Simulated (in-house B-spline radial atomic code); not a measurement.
**Db²⁺: a fraction of an electron removed from 5d**

Aim: the energy of Db²⁺ as a fraction of an electron is removed from 5d, to see how far it bends away from a straight line.

The numbers are computed with in-house B-spline radial atomic code version 1 (scalar-relativistic (spin-free one-electron X2C) PBEsol, spin-polarised, spherical fractional occupations, Fermi nucleus, basis-set limit), except any that are marked as measured or tabulated.

### 1 Starting point

* element: dubnium (Z = 105)
* charge: +2
* electrons: 103
* configuration: [Rn] 5f14 6d2 7s1
* Hamiltonian: scalar-relativistic (X2C)
* nucleus: Fermi, rms radius 5.960 fm

The outer shells:

[Rn] 5f14 6d2 7s1
```
[Rn] core
5f [↑↓][↑↓][↑↓][↑↓][↑↓][↑↓][↑↓]
6d [↑ ][↑ ][  ][  ][  ]
7s [↑ ]
```

Where spins are not typed, each open shell is filled with up spins first.

### 2 The start, at fraction 0

The run's settings:

```ini
Z = 105
electrons = 103.0
configuration = [Rn] 5f14 6d2 7s1
hamiltonian = x2c
method = pbesol
spin_polarised = True
nucleus = fermi
rms_radius = 5.959947587995139
mass_number = 268
atomic_mass = 268.125669
speed_of_light = 137.035999084
```

Main fields of the result record, rounded:

```text
status: converged
scf [iteration, energy, orbital gradient]:
  - [1, -39506.1557568, 2.51]
  - [2, -39509.8239419, 0.322]
  - [3, -39510.6580978, 0.0938]
  - [4, -39510.7230709, 0.0417]
  - [5, -39510.7213695, 0.0171]
  - [6, -39510.724102, 0.0125]
  - [7, -39510.7288902, 0.00187]
  - [8, -39510.7289914, 5.27e-05]
  - [9, -39510.7289915, 4.16e-06]
  - [10, -39510.7289915, 2.06e-07]
energy [hartree]: {"total": -39510.7289915, "kinetic": 52908.3769571, "nuclear": -106211.359499, "coulomb": 14411.329254, "xc": -619.07570319}
orbitals [hartree, bohr; first row names the columns]:
  - ["name", "occ", "eps", "<r>", "<r^2>", "<1/r>", "r_max"]
  - ["1s up", 1.0, -5904.9374, 0.010033, 0.00015029, 193.7, 0.0050751]
  - ["1s down", 1.0, -5904.9366, 0.010033, 0.00015029, 193.7, 0.0050751]
  - ["2s up", 1.0, -1164.9857, 0.045171, 0.0024983, 47.601, 0.038548]
  - ["2s down", 1.0, -1164.9837, 0.045171, 0.0024983, 47.601, 0.038548]
  - ["2p up", 3.0, -925.87373, 0.044111, 0.0024117, 29.844, 0.033638]
  - ["2p down", 3.0, -925.8721, 0.044111, 0.0024117, 29.844, 0.033638]
  - ["3s up", 1.0, -306.72146, 0.11944, 0.016513, 16.262, 0.11137]
  - ["3s down", 1.0, -306.72088, 0.11944, 0.016513, 16.262, 0.11137]
  - ["3p up", 3.0, -241.98541, 0.12622, 0.018627, 11.66, 0.11668]
  - ["3p down", 3.0, -241.98484, 0.12622, 0.018627, 11.66, 0.11668]
  - ["3d up", 5.0, -192.01991, 0.11718, 0.016048, 10.221, 0.096697]
  - ["3d down", 5.0, -192.01881, 0.11718, 0.016048, 10.221, 0.096697]
  - ["4s up", 1.0, -84.55465, 0.25709, 0.074837, 6.7591, 0.24706]
  - ["4s down", 1.0, -84.553215, 0.25709, 0.074837, 6.7591, 0.24706]
  - ["4p up", 3.0, -63.40063, 0.28148, 0.090164, 5.1997, 0.26906]
  - ["4p down", 3.0, -63.399212, 0.28148, 0.090163, 5.1997, 0.26906]
  - ["4d up", 5.0, -44.636887, 0.29283, 0.098635, 4.5527, 0.27334]
  - ["4d down", 5.0, -44.635236, 0.29283, 0.098633, 4.5527, 0.27334]
  - ["5s up", 1.0, -20.744043, 0.51619, 0.29827, 3.0285, 0.49758]
  - ["5s down", 1.0, -20.741029, 0.5162, 0.29828, 3.0285, 0.49758]
  - ["5p up", 3.0, -13.793518, 0.58608, 0.38591, 2.3996, 0.558]
  - ["5p down", 3.0, -13.790858, 0.58608, 0.3859, 2.3995, 0.55802]
  - ["4f up", 7.0, -27.059732, 0.28094, 0.091324, 4.1825, 0.23177]
  - ["4f down", 7.0, -27.05825, 0.28093, 0.09132, 4.1826, 0.23177]
  - ["5d up", 5.0, -7.2615996, 0.67579, 0.51855, 1.9885, 0.62231]
  - ["5d down", 5.0, -7.2586644, 0.67562, 0.5182, 1.9888, 0.62232]
  - ["6s up", 1.0, -3.7043797, 1.1148, 1.3881, 1.2513, 1.0254]
  - ["6s down", 1.0, -3.6859697, 1.1103, 1.3759, 1.2569, 1.024]
  - ["6p up", 3.0, -2.035683, 1.4007, 2.2058, 0.93306, 1.2431]
  - ["6p down", 3.0, -1.9961282, 1.3865, 2.1593, 0.94355, 1.2372]
  - ["5f up", 7.0, -1.4993289, 0.90228, 0.97315, 1.4616, 0.72371]
  - ["5f down", 7.0, -1.4887725, 0.8957, 0.95554, 1.4688, 0.72317]
  - ["6d up", 2.0, -0.71457476, 2.164, 5.3775, 0.58379, 1.7743]
  - ["7s up", 1.0, -0.78880527, 2.7344, 8.3206, 0.467, 2.469]
sum_r [bohr^k]: {"-1": 1085.775, "1": 53.1485, "2": 59.81195}
```

Wall time 0.43 s (1 thread, shared host).

### 3 0.11 electron removed from 5d

The settings differ from step 2 so:

```diff
@@ -1,4 +1,4 @@
 Z = 105
-electrons = 103.0
-configuration = [Rn] 5f14 6d2 7s1
+electrons = 102.89
+configuration = [Xe] 4f14 5d9.89 5f14 6s2 6p6 6d2 7s1
 hamiltonian = x2c
```

Result record:

```text
status: converged
scf [iteration, energy, orbital gradient]:
  - [1, -39505.3588891, 2.51]
  - [2, -39509.1929469, 0.315]
  - [3, -39509.8711052, 0.097]
  - [4, -39509.9216434, 0.0414]
  - [5, -39509.9221245, 0.0151]
  - [6, -39509.9233176, 0.0106]
  - [7, -39509.9261716, 0.00187]
  - [8, -39509.926272, 5.11e-05]
  - [9, -39509.9262721, 3.59e-06]
  - [10, -39509.9262721, 1.9e-07]
energy [hartree]: {"total": -39509.9262721, "kinetic": 52907.651878, "nuclear": -106201.354016, "coulomb": 14402.7332364, "xc": -618.957370635}
orbitals [hartree, bohr; first row names the columns]:
  - ["name", "occ", "eps", "<r>"]
  - ["1s up", 1.0, -5905.0339, 0.010033]
  - ["1s down", 1.0, -5905.033, 0.010033]
  - ["2s up", 1.0, -1165.083, 0.045171]
  - ["2s down", 1.0, -1165.0798, 0.045171]
  - ["2p up", 3.0, -925.97106, 0.044111]
  - ["2p down", 3.0, -925.96828, 0.044111]
  - ["3s up", 1.0, -306.81337, 0.11944]
  - ["3s down", 1.0, -306.81209, 0.11944]
  - ["3p up", 3.0, -242.07717, 0.12621]
  - ["3p down", 3.0, -242.07588, 0.12621]
  - ["3d up", 5.0, -192.11237, 0.11718]
  - ["3d down", 5.0, -192.11021, 0.11718]
  - ["4s up", 1.0, -84.644947, 0.25708]
  - ["4s down", 1.0, -84.642298, 0.25708]
  - ["4p up", 3.0, -63.490621, 0.28147]
  - ["4p down", 3.0, -63.488091, 0.28147]
  - ["4d up", 5.0, -44.726866, 0.29283]
  - ["4d down", 5.0, -44.723932, 0.29282]
  - ["5s up", 1.0, -20.830995, 0.51613]
  - ["5s down", 1.0, -20.824023, 0.51612]
  - ["5p up", 3.0, -13.878504, 0.58593]
  - ["5p down", 3.0, -13.871518, 0.58593]
  - ["4f up", 7.0, -27.149432, 0.28093]
  - ["4f down", 7.0, -27.146646, 0.28092]
  - ["5d up", 5.0, -7.3434484, 0.67538]
  - ["5d down", 4.89, -7.3363738, 0.67525]
  - ["5f up", 7.0, -1.5733972, 0.89872]
  - ["5f down", 7.0, -1.559808, 0.89272]
  - ["6s up", 1.0, -3.7705234, 1.1131]
  - ["6s down", 1.0, -3.7503559, 1.1087]
  - ["6p up", 3.0, -2.0945066, 1.3963]
  - ["6p down", 3.0, -2.0536649, 1.3825]
  - ["6d up", 2.0, -0.76005921, 2.1371]
  - ["7s up", 1.0, -0.82663471, 2.7096]
sum_r [bohr^k]: {"-1": 1085.68, "1": 52.91592, "2": 59.1016}
energy_minus_base [hartree]: 0.802719438
```

Wall time 0.26 s (1 thread, shared host).

energy_minus_base is the energy less that of the reference run.

### 4 0.18 electron removed from 5d

The settings differ from step 3 so:

```diff
@@ -1,4 +1,4 @@
 Z = 105
-electrons = 102.89
-configuration = [Xe] 4f14 5d9.89 5f14 6s2 6p6 6d2 7s1
+electrons = 102.82
+configuration = [Xe] 4f14 5d9.82 5f14 6s2 6p6 6d2 7s1
 hamiltonian = x2c
```

Result record:

```text
status: converged
scf [iteration, energy, orbital gradient]:
  - [1, -39504.8354724, 2.51]
  - [2, -39508.7625667, 0.311]
  - [3, -39509.3624428, 0.0985]
  - [4, -39509.4068605, 0.0412]
  - [5, -39509.4082434, 0.0136]
  - [6, -39509.4090009, 0.00866]
  - [7, -39509.4108843, 0.00186]
  - [8, -39509.4109821, 4.97e-05]
  - [9, -39509.4109822, 3.28e-06]
  - [10, -39509.4109822, 1.85e-07]
energy [hartree]: {"total": -39509.4109822, "kinetic": 52907.1865375, "nuclear": -106194.937111, "coulomb": 14397.2211169, "xc": -618.88152608}
orbitals [hartree, bohr; first row names the columns]:
  - ["name", "occ", "eps", "<r>"]
  - ["1s up", 1.0, -5905.0958, 0.010033]
  - ["1s down", 1.0, -5905.0948, 0.010033]
  - ["2s up", 1.0, -1165.1454, 0.045171]
  - ["2s down", 1.0, -1165.1413, 0.045171]
  - ["2p up", 3.0, -926.03349, 0.044111]
  - ["2p down", 3.0, -926.02996, 0.044111]
  - ["3s up", 1.0, -306.87234, 0.11944]
  - ["3s down", 1.0, -306.87062, 0.11944]
  - ["3p up", 3.0, -242.13604, 0.12621]
  - ["3p down", 3.0, -242.1343, 0.12621]
  - ["3d up", 5.0, -192.17169, 0.11718]
  - ["3d down", 5.0, -192.16886, 0.11718]
  - ["4s up", 1.0, -84.702882, 0.25708]
  - ["4s down", 1.0, -84.699459, 0.25708]
  - ["4p up", 3.0, -63.54836, 0.28147]
  - ["4p down", 3.0, -63.54512, 0.28147]
  - ["4d up", 5.0, -44.784596, 0.29282]
  - ["4d down", 5.0, -44.780844, 0.29282]
  - ["5s up", 1.0, -20.886779, 0.51609]
  - ["5s down", 1.0, -20.877283, 0.51607]
  - ["5p up", 3.0, -13.933029, 0.58584]
  - ["5p down", 3.0, -13.923282, 0.58584]
  - ["4f up", 7.0, -27.206986, 0.28093]
  - ["4f down", 7.0, -27.203369, 0.28091]
  - ["5d up", 5.0, -7.3959656, 0.67512]
  - ["5d down", 4.82, -7.3862507, 0.67502]
  - ["5f up", 7.0, -1.6209691, 0.8965]
  - ["5f down", 7.0, -1.6054373, 0.89085]
  - ["6s up", 1.0, -3.8129824, 1.1119]
  - ["6s down", 1.0, -3.7916967, 1.1077]
  - ["6p up", 3.0, -2.1322805, 1.3935]
  - ["6p down", 3.0, -2.0906241, 1.3799]
  - ["6d up", 2.0, -0.78937369, 2.1207]
  - ["7s up", 1.0, -0.85096954, 2.6943]
sum_r [bohr^k]: {"-1": 1085.619, "1": 52.77037, "2": 58.66505}
energy_minus_base [hartree]: 1.31800935
```

Wall time 0.24 s (1 thread, shared host).

### 5 0.33 electron removed from 5d

The settings differ from step 4 so:

```diff
@@ -1,4 +1,4 @@
 Z = 105
-electrons = 102.82
-configuration = [Xe] 4f14 5d9.82 5f14 6s2 6p6 6d2 7s1
+electrons = 102.67
+configuration = [Xe] 4f14 5d9.67 5f14 6s2 6p6 6d2 7s1
 hamiltonian = x2c
```

Result record:

```text
status: converged
scf [iteration, energy, orbital gradient]:
  - [1, -39503.6673871, 2.51]
  - [2, -39507.7674802, 0.305]
  - [3, -39508.2538549, 0.101]
  - [4, -39508.2913528, 0.0408]
  - [5, -39508.2938626, 0.011]
  - [6, -39508.2943674, 0.00479]
  - [7, -39508.2948842, 0.00171]
  - [8, -39508.294966, 4.75e-05]
  - [9, -39508.294966, 2.66e-06]
  - [10, -39508.294966, 1.82e-07]
energy [hartree]: {"total": -39508.294966, "kinetic": 52906.1789342, "nuclear": -106181.059764, "coulomb": 14385.3034921, "xc": -618.717627865}
orbitals [hartree, bohr; first row names the columns]:
  - ["name", "occ", "eps", "<r>"]
  - ["1s up", 1.0, -5905.2295, 0.010033]
  - ["1s down", 1.0, -5905.2285, 0.010033]
  - ["2s up", 1.0, -1165.2804, 0.045171]
  - ["2s down", 1.0, -1165.2746, 0.045171]
  - ["2p up", 3.0, -926.1685, 0.044111]
  - ["2p down", 3.0, -926.16338, 0.044111]
  - ["3s up", 1.0, -306.99993, 0.11944]
  - ["3s down", 1.0, -306.99727, 0.11944]
  - ["3p up", 3.0, -242.26343, 0.12621]
  - ["3p down", 3.0, -242.2607, 0.12621]
  - ["3d up", 5.0, -192.30004, 0.11718]
  - ["3d down", 5.0, -192.29575, 0.11718]
  - ["4s up", 1.0, -84.828234, 0.25708]
  - ["4s down", 1.0, -84.823149, 0.25708]
  - ["4p up", 3.0, -63.673286, 0.28147]
  - ["4p down", 3.0, -63.668523, 0.28146]
  - ["4d up", 5.0, -44.909501, 0.29281]
  - ["4d down", 5.0, -44.903994, 0.2928]
  - ["5s up", 1.0, -21.007461, 0.516]
  - ["5s down", 1.0, -20.99254, 0.51597]
  - ["5p up", 3.0, -14.050988, 0.58563]
  - ["5p down", 3.0, -14.035312, 0.58564]
  - ["4f up", 7.0, -27.331517, 0.28091]
  - ["4f down", 7.0, -27.326115, 0.2809]
  - ["5d up", 5.0, -7.5095969, 0.67456]
  - ["5d down", 4.67, -7.4942073, 0.67453]
  - ["5f up", 7.0, -1.7240194, 0.89184]
  - ["5f down", 7.0, -1.7042914, 0.88692]
  - ["6s up", 1.0, -3.9048942, 1.1096]
  - ["6s down", 1.0, -3.881213, 1.1055]
  - ["6p up", 3.0, -2.2140863, 1.3875]
  - ["6p down", 3.0, -2.1706938, 1.3744]
  - ["6d up", 2.0, -0.85312958, 2.0873]
  - ["7s up", 1.0, -0.90378299, 2.6624]
sum_r [bohr^k]: {"-1": 1085.487, "1": 52.46449, "2": 57.76669}
energy_minus_base [hartree]: 2.4340255
```

Run time: 0.26 s. Hardware: 1 thread, shared host.

### 6 0.43 electron removed from 5d

The settings differ from step 5 so:

```diff
@@ -1,4 +1,4 @@
 Z = 105
-electrons = 102.67
-configuration = [Xe] 4f14 5d9.67 5f14 6s2 6p6 6d2 7s1
+electrons = 102.57
+configuration = [Xe] 4f14 5d9.57 5f14 6s2 6p6 6d2 7s1
 hamiltonian = x2c
```

Result record:

```text
status: converged
scf [iteration, energy, orbital gradient]:
  - [1, -39502.8499335, 2.51]
  - [2, -39507.0496908, 0.3]
  - [3, -39507.5018069, 0.103]
  - [4, -39507.5383305, 0.0407]
  - [5, -39507.5412219, 0.01]
  - [6, -39507.5417436, 0.0032]
  - [7, -39507.5418641, 0.00131]
  - [8, -39507.5419124, 4.88e-05]
  - [9, -39507.5419124, 2.25e-06]
  - [10, -39507.5419124, 1.85e-07]
energy [hartree]: {"total": -39507.5419124, "kinetic": 52905.499168, "nuclear": -106171.714513, "coulomb": 14377.2807857, "xc": -618.60735273}
orbitals [hartree, bohr; first row names the columns]:
  - ["name", "occ", "eps", "<r>"]
  - ["1s up", 1.0, -5905.3196, 0.010033]
  - ["1s down", 1.0, -5905.3186, 0.010033]
  - ["2s up", 1.0, -1165.3713, 0.045171]
  - ["2s down", 1.0, -1165.3643, 0.045171]
  - ["2p up", 3.0, -926.25941, 0.044111]
  - ["2p down", 3.0, -926.25323, 0.044111]
  - ["3s up", 1.0, -307.08589, 0.11944]
  - ["3s down", 1.0, -307.08261, 0.11944]
  - ["3p up", 3.0, -242.34926, 0.12621]
  - ["3p down", 3.0, -242.34588, 0.12621]
  - ["3d up", 5.0, -192.38652, 0.11718]
  - ["3d down", 5.0, -192.38126, 0.11718]
  - ["4s up", 1.0, -84.91269, 0.25708]
  - ["4s down", 1.0, -84.906495, 0.25708]
  - ["4p up", 3.0, -63.757454, 0.28146]
  - ["4p down", 3.0, -63.751673, 0.28146]
  - ["4d up", 5.0, -44.993654, 0.29281]
  - ["4d down", 5.0, -44.986974, 0.2928]
  - ["5s up", 1.0, -21.088759, 0.51594]
  - ["5s down", 1.0, -21.07021, 0.5159]
  - ["5p up", 3.0, -14.130453, 0.5855]
  - ["5p down", 3.0, -14.11081, 0.58551]
  - ["4f up", 7.0, -27.415423, 0.28091]
  - ["4f down", 7.0, -27.408829, 0.28089]
  - ["5d up", 5.0, -7.5861555, 0.67418]
  - ["5d down", 4.57, -7.5669696, 0.67419]
  - ["5f up", 7.0, -1.7935368, 0.88882]
  - ["5f down", 7.0, -1.7709858, 0.88435]
  - ["6s up", 1.0, -3.9668492, 1.108]
  - ["6s down", 1.0, -3.9415707, 1.104]
  - ["6p up", 3.0, -2.2692559, 1.3835]
  - ["6p down", 3.0, -2.2247126, 1.3708]
  - ["6d up", 2.0, -0.89632491, 2.0662]
  - ["7s up", 1.0, -0.93948555, 2.6419]
sum_r [bohr^k]: {"-1": 1085.399, "1": 52.26483, "2": 57.1937}
energy_minus_base [hartree]: 3.1870791
```

Wall time 0.25 s (1 thread, shared host).

### 7 0.5 electron removed from 5d

The settings differ from step 6 so:

```diff
@@ -1,4 +1,4 @@
 Z = 105
-electrons = 102.57
-configuration = [Xe] 4f14 5d9.57 5f14 6s2 6p6 6d2 7s1
+electrons = 102.5
+configuration = [Xe] 4f14 5d9.5 5f14 6s2 6p6 6d2 7s1
 hamiltonian = x2c
```

Result record:

```text
status: converged
scf [iteration, energy, orbital gradient]:
  - [1, -39502.2575111, 2.51]
  - [2, -39506.5215632, 0.297]
  - [3, -39506.9696139, 0.105]
  - [4, -39507.0067704, 0.0406]
  - [5, -39507.0098351, 0.00951]
  - [6, -39507.0103848, 0.00238]
  - [7, -39507.0104172, 0.000696]
  - [8, -39507.0104308, 5.71e-05]
  - [9, -39507.0104309, 1.96e-06]
  - [10, -39507.0104309, 1.87e-07]
energy [hartree]: {"total": -39507.0104309, "kinetic": 52905.0194547, "nuclear": -106165.129309, "coulomb": 14371.6291172, "xc": -618.529693715}
orbitals [hartree, bohr; first row names the columns]:
  - ["name", "occ", "eps", "<r>"]
  - ["1s up", 1.0, -5905.3831, 0.010033]
  - ["1s down", 1.0, -5905.382, 0.010033]
  - ["2s up", 1.0, -1165.4353, 0.045171]
  - ["2s down", 1.0, -1165.4275, 0.045171]
  - ["2p up", 3.0, -926.32348, 0.044111]
  - ["2p down", 3.0, -926.31655, 0.044111]
  - ["3s up", 1.0, -307.14649, 0.11944]
  - ["3s down", 1.0, -307.14277, 0.11944]
  - ["3p up", 3.0, -242.40977, 0.12621]
  - ["3p down", 3.0, -242.40592, 0.12621]
  - ["3d up", 5.0, -192.44747, 0.11718]
  - ["3d down", 5.0, -192.44154, 0.11718]
  - ["4s up", 1.0, -84.972221, 0.25708]
  - ["4s down", 1.0, -84.965248, 0.25708]
  - ["4p up", 3.0, -63.816782, 0.28146]
  - ["4p down", 3.0, -63.810287, 0.28146]
  - ["4d up", 5.0, -45.052971, 0.2928]
  - ["4d down", 5.0, -45.045468, 0.29279]
  - ["5s up", 1.0, -21.146057, 0.5159]
  - ["5s down", 1.0, -21.124962, 0.51585]
  - ["5p up", 3.0, -14.18646, 0.5854]
  - ["5p down", 3.0, -14.164033, 0.58541]
  - ["4f up", 7.0, -27.474568, 0.2809]
  - ["4f down", 7.0, -27.467138, 0.28088]
  - ["5d up", 5.0, -7.6401185, 0.67392]
  - ["5d down", 4.5, -7.6182686, 0.67396]
  - ["5f up", 7.0, -1.8425771, 0.88673]
  - ["5f down", 7.0, -1.8180378, 0.88258]
  - ["6s up", 1.0, -4.0105314, 1.1068]
  - ["6s down", 1.0, -3.9841345, 1.103]
  - ["6p up", 3.0, -2.3081666, 1.3808]
  - ["6p down", 3.0, -2.2628203, 1.3683]
  - ["6d up", 2.0, -0.92688183, 2.052]
  - ["7s up", 1.0, -0.96470694, 2.6279]
sum_r [bohr^k]: {"-1": 1085.336, "1": 52.12698, "2": 56.80399}
energy_minus_base [hartree]: 3.71856065
```

It took 0.25 s on 1 thread, shared host.

### 8 0.59 electron removed from 5d

The settings differ from step 7 so:

```diff
@@ -1,4 +1,4 @@
 Z = 105
-electrons = 102.5
-configuration = [Xe] 4f14 5d9.5 5f14 6s2 6p6 6d2 7s1
+electrons = 102.41
+configuration = [Xe] 4f14 5d9.41 5f14 6s2 6p6 6d2 7s1
 hamiltonian = x2c
```

Result record:

```text
status: converged
scf [iteration, energy, orbital gradient]:
  - [1, -39501.4701294, 2.51]
  - [2, -39505.8114797, 0.293]
  - [3, -39506.2787229, 0.106]
  - [4, -39506.3179522, 0.0405]
  - [5, -39506.3211816, 0.00898]
  - [6, -39506.3217674, 0.00149]
  - [7, -39506.3217939, 0.000565]
  - [8, -39506.3218029, 2.12e-05]
  - [9, -39506.3218029, 1.51e-06]
  - [10, -39506.3218029, 1.9e-07]
energy [hartree]: {"total": -39506.3218029, "kinetic": 52904.3979382, "nuclear": -106156.610925, "coulomb": 14364.3204788, "xc": -618.429295257}
orbitals [hartree, bohr; first row names the columns]:
  - ["name", "occ", "eps", "<r>"]
  - ["1s up", 1.0, -5905.4652, 0.010033]
  - ["1s down", 1.0, -5905.4641, 0.010033]
  - ["2s up", 1.0, -1165.5182, 0.045171]
  - ["2s down", 1.0, -1165.5093, 0.045171]
  - ["2p up", 3.0, -926.40636, 0.044111]
  - ["2p down", 3.0, -926.39847, 0.044111]
  - ["3s up", 1.0, -307.22491, 0.11944]
  - ["3s down", 1.0, -307.22062, 0.11944]
  - ["3p up", 3.0, -242.48806, 0.12621]
  - ["3p down", 3.0, -242.48362, 0.12621]
  - ["3d up", 5.0, -192.52635, 0.11718]
  - ["3d down", 5.0, -192.51953, 0.11718]
  - ["4s up", 1.0, -85.04925, 0.25707]
  - ["4s down", 1.0, -85.041275, 0.25708]
  - ["4p up", 3.0, -63.893547, 0.28146]
  - ["4p down", 3.0, -63.886134, 0.28145]
  - ["4d up", 5.0, -45.129721, 0.2928]
  - ["4d down", 5.0, -45.121158, 0.29279]
  - ["5s up", 1.0, -21.220189, 0.51585]
  - ["5s down", 1.0, -21.195813, 0.51579]
  - ["5p up", 3.0, -14.258921, 0.58528]
  - ["5p down", 3.0, -14.232908, 0.58529]
  - ["4f up", 7.0, -27.551098, 0.2809]
  - ["4f down", 7.0, -27.542591, 0.28087]
  - ["5d up", 5.0, -7.7099393, 0.67358]
  - ["5d down", 4.41, -7.6846563, 0.67366]
  - ["5f up", 7.0, -1.9060768, 0.88409]
  - ["5f down", 7.0, -1.8789661, 0.88033]
  - ["6s up", 1.0, -4.0670644, 1.1054]
  - ["6s down", 1.0, -4.0392292, 1.1017]
  - ["6p up", 3.0, -2.3585398, 1.3772]
  - ["6p down", 3.0, -2.312164, 1.365]
  - ["6d up", 2.0, -0.96654852, 2.0344]
  - ["7s up", 1.0, -0.99740734, 2.6102]
sum_r [bohr^k]: {"-1": 1085.255, "1": 51.95193, "2": 56.3159}
energy_minus_base [hartree]: 4.40718859
```

Wall time 0.26 s (1 thread, shared host).

(Continued in part 2 of 2.)
